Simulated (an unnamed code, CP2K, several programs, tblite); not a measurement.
Energy against volume for zincblende AgF, at fixed shape and fractional coordinates, computed by several methods (PBE and r2SCAN, where shown, with plane waves in the unnamed code); the cell shown is that of r2SCAN. The symmetry is F-43m (No. 216, cubic); a = 5.348 Å in the conventional setting, 19.12 Å³ an atom. Ag has 4 F at 2.32 Å; F has 4 Ag at 2.32 Å. Simulation only: spin-unpolarised, and no claim that this is the phase found in nature. Energies count from each curve's lowest point; fits are third-order Birch-Murnaghan.

```cif
data_structure
_symmetry_space_group_name_H-M 'F-43m'
_symmetry_Int_Tables_number 216
_cell_length_a 5.3484
_cell_length_b 5.3484
_cell_length_c 5.3484
_cell_angle_alpha 90.000
_cell_angle_beta 90.000
_cell_angle_gamma 90.000
_cell_volume 152.99
loop_
_atom_site_label
_atom_site_type_symbol
_atom_site_symmetry_multiplicity
_atom_site_Wyckoff_symbol
_atom_site_fract_x
_atom_site_fract_y
_atom_site_fract_z
_atom_site_occupancy
Ag1 Ag 4 a 0.00000 0.00000 0.00000 1
F1 F 4 d 0.25000 0.25000 0.75000 1
```

light PBE (260 eV, its own mesh), on the shape of the cell shown:
```tsv
V (Å³/atom)	E (meV/atom)
17.594	22.14
18.359	111.80
19.124	51.53
19.889	15.93
20.654	60.23
21.419	0.00
```
The points scatter about a smooth fit, as a low cutoff and a light mesh can make them, so no fit is quoted.

GFN1-xTB (tblite), on the shape of the cell shown, as a cluster of 64 atoms at the zone centre:
```
V (Å³/atom)  E (meV/atom)
     16.829        121.76
     17.976         46.51
     19.124          9.48
     20.271          0.00
     21.419         10.53
```
V₀ = 20.18 Å³ an atom and B₀ = 50 GPa.

GFN2-xTB (tblite), on the shape of the cell shown, as a cluster of 64 atoms at the zone centre:
```
V (Å³/atom)  E (meV/atom)
     16.829        161.87
     17.976         81.33
     19.124         32.83
     20.271          7.73
     21.419          0.00
```
The lowest point is an end point, so the minimum isn't bracketed.

Q: PBE, on the shape of its own relaxed cell, gives
```csv
V (Å³/atom),E (meV/atom)
19.198,10.37
19.811,2.43
20.423,0.00
21.036,2.01
21.649,7.85
```
What equilibrium volume and bulk modulus follow?

A: V₀ = 20.43 Å³ an atom and B₀ = 39 GPa.

PBE/SZV (CP2K), on the shape of the cell shown:
```tsv
V (Å³/atom)	E (meV/atom)
16.829	173.69
17.976	80.83
19.124	28.56
20.271	3.88
21.419	0.00
```
The lowest point is an end point, so the minimum isn't bracketed.

Wall-clock times, where recorded: PBE single point in the unnamed code (11 runs, 2 atoms), 0.35 to 0.69 s each on 2 threads. They ran on Arm Neoverse V1. The hosts were shared, so the times are rough. The unnamed code was a development build.
